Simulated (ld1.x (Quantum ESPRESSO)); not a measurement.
**An RRKJ potential for tellurium, from input to tests**

Aim: build the potential from the settings below, then test how well it stands in for the atom: other configurations, scattering, ghost states and the plane-wave cutoff that it needs.

The numbers are computed with ld1.x (Quantum ESPRESSO) 7.5 (LDA (PW92), scalar-relativistic, spin-unpolarised reference atom).

### 1 The design

Typed settings, in words:

| Quantity | Value |
| --- | --- |
| element | tellurium (Te, Z = 52) |
| type | norm-conserving RRKJ (Kleinman–Bylander form) |
| frozen core | [Kr] |
| valence charge | 16 |
| reference configuration | 4d10 5s2 5p3 (charge +1) |
| partial waves | 5p (bound): rc 1.70 bohr; 4d (bound): rc 0.90 bohr; 5s (bound): rc 1.75 bohr |
| local potential | the s channel |
| core correction | Bessel-smoothed model core inside 0.95 bohr |

### 2 Generation

File Te.in:

```
 &input
   title='Te', zed=52., rel=1, dft='PW', iswitch=3,
   config='[Kr] 4d10 5s2 5p3',
   nld=3, rlderiv=1.90, eminld=-6.0, emaxld=5.0, deld=0.02
 /
 &inputp
   pseudotype=2, tm=.false., lloc=0,
   nlcc=.true., new_core_ps=.true., rcore=0.95,
   file_pseudopw='Te.UPF', file_wfcaegen='ae.wfc', file_wfcncgen='nc.wfc', file_beta='beta', file_chi='chi'
 /
3
5P  2  1   3.00   0.00  1.70  1.70  0.0
4D  3  2  10.00   0.00  0.90  0.90  0.0
5S  1  0   2.00   0.00  1.75  1.75  0.0
 &test
   configts(1)='4d10 5s2 5p3'
 /
```

Started as:

```
$ ld1.x < Te.in > Te.out
```

Output in Te.out (without the banner and most projector matrices):

```text
     Program LD1 v.7.5
     --------------------------- All-electron run ----------------------------

     Te
     scalar relativistic calculation

     atomic number is 52.00
     dft =PW   lsd =0 sic =0 latt =0  beta=0.20 tr2=1.0E-14
     Exchange-correlation= PW
                           (   1   4   0   0   0   0   0)
     mesh =1245 r(mesh) =  99.36066 a.u. xmin = -7.00 dx = 0.01250
     1 Ry =  13.60569312 eV, c = 137.03599908

     n l     nl                  e(Ry)          e(Ha)          e(eV)
     1 0     1S 1( 2.00)     -2322.7503     -1161.3752    -31602.6279
     2 0     2S 1( 2.00)      -356.8327      -178.4164     -4854.9563
     2 1     2P 1( 6.00)      -320.5789      -160.2895     -4361.6986
     3 0     3S 1( 2.00)       -71.5100       -35.7550      -972.9431
     3 1     3P 1( 6.00)       -59.7242       -29.8621      -812.5894
     4 0     4S 1( 2.00)       -12.7213        -6.3607      -173.0822
     4 1     4P 1( 6.00)        -9.0608        -4.5304      -123.2779
     3 2     3D 1(10.00)       -41.8517       -20.9258      -569.4209
     4 2     4D 1(10.00)        -3.7301        -1.8650       -50.7500
     5 0     5S 1( 2.00)        -1.7443        -0.8722       -23.7330
     5 1     5P 1( 3.00)        -1.0210        -0.5105       -13.8909

     final scf error:  9.1E-15 reached in  32 iterations

     Etot =  -13576.968285 Ry,   -6788.484143 Ha, -184724.064028 eV

     Ekin =   14221.963289 Ry,    7110.981644 Ha,  193499.668115 eV
     Encl =  -32821.246674 Ry,  -16410.623337 Ha, -446555.810160 eV
     Eh   =    5361.450140 Ry,    2680.725070 Ha,   72946.245301 eV
     Exc  =    -339.135040 Ry,    -169.567520 Ha,   -4614.167283 eV

     normalization and overlap integrals

     s(1S/1S) =  1.000000  <r> =   0.0278  <r2> =    0.0010  r(max) =   0.0181
     s(2S/2S) =  1.000000  <r> =   0.1200  <r2> =    0.0170  r(max) =   0.1014
     s(2P/2P) =  1.000000  <r> =   0.1048  <r2> =    0.0134  r(max) =   0.0810
     s(3S/3S) =  1.000000  <r> =   0.3226  <r2> =    0.1190  r(max) =   0.2934
     s(3P/3P) =  1.000000  <r> =   0.3206  <r2> =    0.1192  r(max) =   0.2861
     s(4S/4S) =  1.000000  <r> =   0.7646  <r2> =    0.6612  r(max) =   0.7038
     s(4P/4P) =  1.000000  <r> =   0.8212  <r2> =    0.7696  r(max) =   0.7399
     s(3D/3D) =  1.000000  <r> =   0.2970  <r2> =    0.1045  r(max) =   0.2372
     s(4D/4D) =  1.000000  <r> =   0.9716  <r2> =    1.1102  r(max) =   0.8076
     s(5S/5S) =  1.000000  <r> =   2.0240  <r2> =    4.6296  r(max) =   1.7749
     s(5P/5P) =  1.000000  <r> =   2.4725  <r2> =    6.9722  r(max) =   2.0881

     ------------------------ End of All-electron run ------------------------

     --------------------- Generating NC pseudopotential ---------------------

      Generating local pot.: lloc=0, matching radius rcloc =   1.7500

      Computing core charge for nlcc:

       r > 0.95 : true rho core
      Core charge pseudized with two Bessel functions
      Integrated core pseudo-charge :  12.77

      Wfc   5P  rcut= 1.688  Estimated cut-off energy=       59.35 Ry
      This function has    0 nodes for 0 < r <    1.688

      Wfc   4D  rcut= 0.904  Estimated cut-off energy=      283.22 Ry
      This function has    0 nodes for 0 < r <    0.904

     ------------------- End of pseudopotential generation -------------------

     [... the all-electron block is printed once more ...]


     Computing logarithmic derivative in   1.90128
     Computing logarithmic derivative in   1.90128
     Computing the partial wave expansion
       no projector for channel:   0
     R is outside the sphere for l=    1 j= 0.00
     R is outside the sphere for l=    2 j= 0.00

     ---------------------- Testing the pseudopotential ----------------------

     Te
     scalar relativistic calculation

     atomic number is 52.00   valence charge is 16.00
     dft =PW   lsd =0 sic =0 latt =0  beta=0.20 tr2=1.0E-14
     mesh =1245 r(mesh) =  99.36066 xmin = -7.00 dx = 0.01250

     n l     nl             e AE (Ry)        e PS (Ry)    De AE-PS (Ry)
     3 2     4D   1(10.00)       -3.73006       -3.73006        0.00000
     1 0     5S   1( 2.00)       -1.74434       -1.74435        0.00001
     2 1     5P   1( 3.00)       -1.02096       -1.02096       -0.00000

     eps = 9.0E-15  iter = 20

     Etot =  -13576.968285 Ry,   -6788.484143 Ha, -184724.064028 eV
     Etotps =  -219.846917 Ry,    -109.923459 Ha,   -2991.169691 eV

     Ekin =     128.603318 Ry,      64.301659 Ha,    1749.737274 eV
     Encl =    -275.225565 Ry,    -137.612783 Ha,   -3744.634577 eV
     Ehrt =     150.215663 Ry,      75.107831 Ha,    2043.788210 eV
     Ecxc =     -56.576282 Ry,     -28.288141 Ha,    -769.759526 eV
     (Ecc =     -29.106043 Ry,     -14.553021 Ha,    -396.007886 eV)
     Epseu=    -166.864051 Ry,     -83.432026 Ha,   -2270.301072 eV

     ---------------------- End of pseudopotential test ----------------------
```

It took 2.2 s on 1 thread of Neoverse-V1, shared host. This counts the later configuration tests of the new file too.

Partial waves on a coarse radial grid (AE all-electron, PS pseudo):

| r (bohr) | 5s AE | 5s PS | 4d AE | 4d PS |
| --- | --- | --- | --- | --- |
| 0.088 | -0.1782 | 0.0156 | -0.2932 | 0.0066 |
| 0.175 | 0.1594 | 0.0317 | -0.5942 | 0.0502 |
| 0.262 | 0.2614 | 0.0494 | -0.4590 | 0.1579 |
| 0.350 | 0.0568 | 0.0696 | -0.0699 | 0.3388 |
| 0.438 | -0.2030 | 0.0932 | 0.3538 | 0.5689 |
| 0.525 | -0.3701 | 0.1207 | 0.6958 | 0.7978 |
| 0.612 | -0.4151 | 0.1535 | 0.9285 | 0.9781 |
| 0.700 | -0.3568 | 0.1932 | 1.0591 | 1.0822 |
| 0.788 | -0.2309 | 0.2401 | 1.1067 | 1.1131 |
| 0.875 | -0.0730 | 0.2942 | 1.0958 | 1.0959 |
| 0.962 | 0.0934 | 0.3557 | 1.0475 | 1.0475 |
| 1.050 | 0.2543 | 0.4243 | 0.9762 | 0.9762 |
| 1.138 | 0.3979 | 0.4972 | 0.8934 | 0.8934 |
| 1.225 | 0.5186 | 0.5699 | 0.8077 | 0.8077 |
| 1.312 | 0.6167 | 0.6391 | 0.7230 | 0.7230 |
| 1.400 | 0.6935 | 0.7012 | 0.6413 | 0.6413 |
| 1.487 | 0.7489 | 0.7507 | 0.5661 | 0.5661 |
| 1.575 | 0.7865 | 0.7867 | 0.4966 | 0.4966 |
| 1.662 | 0.8080 | 0.8080 | 0.4345 | 0.4345 |
| 1.750 | 0.8163 | 0.8163 | 0.3783 | 0.3783 |
| 1.838 | 0.8133 | 0.8133 | 0.3285 | 0.3285 |
| 1.925 | 0.8014 | 0.8014 | 0.2851 | 0.2851 |
| 2.012 | 0.7824 | 0.7824 | 0.2469 | 0.2469 |
| 2.100 | 0.7576 | 0.7576 | 0.2132 | 0.2132 |
| 2.188 | 0.7287 | 0.7287 | 0.1837 | 0.1837 |
| 2.275 | 0.6971 | 0.6971 | 0.1584 | 0.1584 |

[end of part 1 of 2]
